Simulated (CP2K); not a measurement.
**Two attempts at C7H14O (3-heptanone)**

Aim: energy and gradient of C7H14O (3-heptanone) at GFN2-xTB.

The results are computed with CP2K 2026.2.

3 further runs of the same task are left out: 1 that didn't finish, 2 set aside as unsound or not needed.

**1. Starting point**

The species is C7H14O (22 atoms), meant as a singlet with charge 0. As SMILES, `CCCCC(=O)CC`. The coordinates come from a GFN2-xTB relaxation. This is one conformer, not always the lowest.

Some bond lengths: C1–C2 1.524 Å, C2–C3 1.527 Å, C3–C4 1.535 Å, C4–C5 1.512 Å, C5–O6 1.205 Å, C5–C7 1.515 Å, C7–C8 1.531 Å, C1–H9 1.087 Å, C1–H10 1.088 Å, C1–H11 1.088 Å, C2–H12 1.092 Å, C2–H13 1.092 Å, C3–H14 1.093 Å, C3–H15 1.093 Å, C4–H16 1.091 Å, C4–H17 1.091 Å. Some angles: C1–C2–C3 111.5°, C2–C3–C4 112.3°, C3–C4–C5 111.0°, C4–C5–O6 122.6°, C4–C5–C7 115.3°, O6–C5–C7 122.1°, C5–C7–C8 109.1°, C1–C2–H12 109.5°, C1–C2–H13 109.5°, C3–C2–H12 109.2°.

**2. Try one**

The input, run.inp:

```
&GLOBAL
   PROJECT run
   RUN_TYPE ENERGY_FORCE
   PRINT_LEVEL MEDIUM
&END GLOBAL

&FORCE_EVAL
   METHOD QUICKSTEP
   &DFT
      CHARGE 0
      MULTIPLICITY 1
      &QS
         METHOD XTB
         EPS_DEFAULT 1.0E-10
         &XTB
            GFN_TYPE TBLITE
            &TBLITE
               METHOD GFN2
            &END TBLITE
            CHECK_ATOMIC_CHARGES F
         &END XTB
      &END QS
      ! isolated system
      &POISSON
         PERIODIC NONE
         POISSON_SOLVER ANALYTIC
      &END POISSON
      &SCF
         SCF_GUESS ATOMIC
         EPS_SCF 1.0E-06
         MAX_SCF 150
         ADDED_MOS 4
         &DIAGONALIZATION
            ALGORITHM STANDARD
         &END DIAGONALIZATION
         &MIXING
            METHOD DIRECT_P_MIXING
            ALPHA 0.4
         &END MIXING
      ! extra output
      &PRINT
         &MOMENTS
            PERIODIC F
            REFERENCE COM
            MAX_MOMENT 1
         &END MOMENTS
         &MO ON
            ENERGIES T
            OCCUPATION_NUMBERS T
            NDIGITS 6
            &EACH
               QS_SCF 0
            &END EACH
            ADD_LAST NUMERIC
         &END MO
         &HIRSHFELD OFF
         &END HIRSHFELD
      &END PRINT
   &END DFT
   &SUBSYS
      &CELL
         ABC [angstrom] 15.5 19.4 16.3
         PERIODIC NONE
      &END CELL
      &COORD
         SCALED T
         C    0.43496516   0.35547809   0.56529601
         C    0.49067548   0.42017294   0.56427454
         C    0.43630194   0.48516263   0.57503712
         C    0.49139032   0.55092500   0.57515552
         C    0.53694645   0.56035644   0.49387209
         O    0.61214000   0.54671778   0.48426227
         C    0.48191355   0.58963376   0.42543834
         C    0.48803290   0.66838222   0.42704632
         H    0.47464968   0.30973119   0.55760583
         H    0.40039935   0.35115284   0.62317638
         H    0.38786000   0.35688067   0.51582301
         H    0.53827677   0.41738737   0.61353405
         H    0.52590903   0.42301521   0.50638620
         H    0.40142516   0.48223119   0.63318988
         H    0.38843290   0.48789665   0.52594816
         H    0.44990452   0.59532242   0.58671258
         H    0.53967935   0.54726830   0.62368313
         H    0.41486258   0.57385747   0.43269172
         H    0.50639871   0.57084665   0.36681012
         H    0.46378968   0.68879459   0.48478190
         H    0.55480129   0.68451624   0.41985184
         H    0.45023742   0.69026881   0.37723528
      &END COORD
   &END SUBSYS
   ! extra output
   &PRINT
      &FORCES ON
      &END FORCES
   &END PRINT
&END FORCE_EVAL
```

Launch:

```
OMP_NUM_THREADS=1 cp2k.psmp run.inp > run.out
```

The program printed:

```text
Possible matches for unknown subsection

 MOMENTS

   subsection MOMENTS in section %__ROOT__%FORCE_EVAL%DFT%ENERGY_CORRECTION%PRINT score:  110
   subsection MOMENTS in section %__ROOT__%FORCE_EVAL%DFT%REAL_TIME_PROPAGATION%PRINT score:  110
   subsection MOMENTS in section %__ROOT__%FORCE_EVAL%DFT%PRINT score:  110
   subsection MOMENTS_FT in section %__ROOT__%FORCE_EVAL%DFT%REAL_TIME_PROPAGATION%PRINT score:  107
   enum SILENT in section %__ROOT__%GLOBAL%PRINT for keyword _SECTION_PARAMETERS_ score:  106

 *******************************************************************************
 *   ___                                                                       *
 *  /   \                                                                      *
 * [ABORT]                                                                     *
 *  \___/               unknown subsection MOMENTS of section PRINT            *
 *    |                                                                        *
 *  O/|                                                                        *
 * /| |                                                                        *
 * / \                                               input/input_parsing.F:192 *
 *******************************************************************************

 ===== Routine Calling Stack =====

            6 section_vals_parse
            5 section_vals_parse
            4 section_vals_parse
            3 section_vals_parse
            2 section_vals_parse
            1 read_input
```

It took 1.2 s on 1 thread of AMD EPYC 7R43 (Zen 3), shared host; peak memory 0.16 GiB.

**3. What went wrong**

The program refused the input.

The telling line is `\___/               unknown subsection MOMENTS of section PRINT`. Cause: a section of the input isn't closed. Among its listed settings the sound run differs in this, and the input shows the rest: SCF convergence threshold 1e-05 in place of 1e-06.

**4. The mended input**

The input, job.inp:

```
&global
   project_name job
   run_type ENERGY_FORCE
   print_level MEDIUM
&end

&force_eval
   method QS
   &dft
      charge 0
      multiplicity 1
      &qs
         method XTB
         eps_default 1.0E-10
         &xtb
            gfn_type TBLITE
            &tblite
               method GFN2
            &end
            check_atomic_charges F
         &end
      &end
      &poisson
         periodic NONE
         poisson_solver ANALYTIC
      &end
      &scf
         scf_guess ATOMIC
         eps_scf 1.0E-05
         max_scf 68
         added_mos 4
         eps_diis 1
         &diagonalization
            algorithm STANDARD
         &end
         &mixing
            method DIRECT_P_MIXING
            alpha 0.8
         &end
      &end
      &print
         &moments
            periodic F
            reference COM
            max_moment 1
         &end
         &mo ON
            energies T
            occupation_numbers T
            ndigits 6
            &each
               qs_scf 0
            &end
            add_last NUMERIC
         &end
         &hirshfeld OFF
         &end
      &end
   &end
   &subsys
      &cell
         abc [angstrom] 15.5 19.4 16.3
         periodic NONE
      &end
      &coord
         SCALED T
         C    0.43496516   0.35547809   0.56529601
         C    0.49067548   0.42017294   0.56427454
         C    0.43630194   0.48516263   0.57503712
         C    0.49139032   0.55092500   0.57515552
         C    0.53694645   0.56035644   0.49387209
         O    0.61214000   0.54671778   0.48426227
         C    0.48191355   0.58963376   0.42543834
         C    0.48803290   0.66838222   0.42704632
         H    0.47464968   0.30973119   0.55760583
         H    0.40039935   0.35115284   0.62317638
         H    0.38786000   0.35688067   0.51582301
         H    0.53827677   0.41738737   0.61353405
         H    0.52590903   0.42301521   0.50638620
         H    0.40142516   0.48223119   0.63318988
         H    0.38843290   0.48789665   0.52594816
         H    0.44990452   0.59532242   0.58671258
         H    0.53967935   0.54726830   0.62368313
         H    0.41486258   0.57385747   0.43269172
         H    0.50639871   0.57084665   0.36681012
         H    0.46378968   0.68879459   0.48478190
         H    0.55480129   0.68451624   0.41985184
         H    0.45023742   0.69026881   0.37723528
      &end
   &end
   &print
      &forces ON
      &end
   &end
&end
```

Launch:

```
OMP_NUM_THREADS=1 cp2k.psmp -i job.inp > job.out 2>&1
```

The program printed:

```text
CP2K| version string:                                       CP2K version 2026.2
[...]
 GLOBAL| Method name                                                        CP2K
[...]
 GLOBAL| Run type                                                   ENERGY_FORCE
[...]
                             - Atoms:                                         22
[...]
                             - Spherical basis functions:                     46
[...]
 Number of electrons:                                                         48
[...]
  *** SCF run converged in    12 steps ***
[...]
  Fermi energy:                                                -0.28098976639139
[...]
 TB_DIPOLE| Moment [Debye]         -2.61576498       0.49608505       0.36248919
 TB_DIPOLE| Derivative [a.u.]       0.00000000       0.00000000       0.00000000
[...]
 ENERGY| Total FORCE_EVAL ( QS ) energy [hartree]            -26.189240531092391
 FORCES| Atomic forces [hartree/bohr]
 FORCES|   Atom     x               y               z               |f|
 FORCES|      1  9.96278702E-06 -6.55520736E-05 -2.21208708E-05   6.98975279E-05
 FORCES|      2 -7.40125050E-05  1.58184964E-05  4.30203455E-05   8.70564521E-05
 FORCES|      3  6.33168832E-05  3.40258968E-05 -6.71125772E-06   7.21930075E-05
 FORCES|      4 -1.01828317E-04 -9.56552947E-05  1.33635680E-05   1.40347877E-04
 FORCES|      5  1.60512445E-04  1.22643487E-04 -1.30584512E-04   2.40536868E-04
 FORCES|      6 -1.54514720E-04  3.23640998E-05  1.06017594E-05   1.58223358E-04
 FORCES|      7  6.81931896E-05 -5.83273074E-05  1.20199174E-04   1.50000758E-04
 FORCES|      8  1.08925152E-04  1.46245316E-04 -8.31781413E-05   2.00427005E-04
 FORCES|      9 -8.14977455E-06 -8.32484140E-06  2.73202612E-05   2.97004794E-05
 FORCES|     10  2.44278165E-05  1.93855425E-05 -3.38880323E-05   4.60534061E-05
 FORCES|     11  2.60059375E-05 -2.33276083E-05  3.18908834E-05   4.73023735E-05
 FORCES|     12  3.80773017E-06 -2.38613832E-06  1.06374884E-06   4.61779457E-06
 FORCES|     13 -3.21886247E-05 -3.05615420E-06  3.40230994E-05   4.69363285E-05
[...]
```

It took 1.2 s on 1 thread of AMD EPYC 7R43 (Zen 3), shared host; peak memory 0.18 GiB.

**5. Results**

Level: GFN2-xTB.

| quantity | value |
| --- | --- |
| total energy | -26.18924 Eh |
| dipole moment (from atomic charges alone) | 2.69 D |
| HOMO energy | -10.58 eV |
| LUMO energy | -6.77 eV |
| HOMO–LUMO gap | 3.81 eV |
| largest force on an atom | 0.012 eV/Å |

The dipole comes from point charges on the atoms alone, without atomic dipoles, so it is partial.
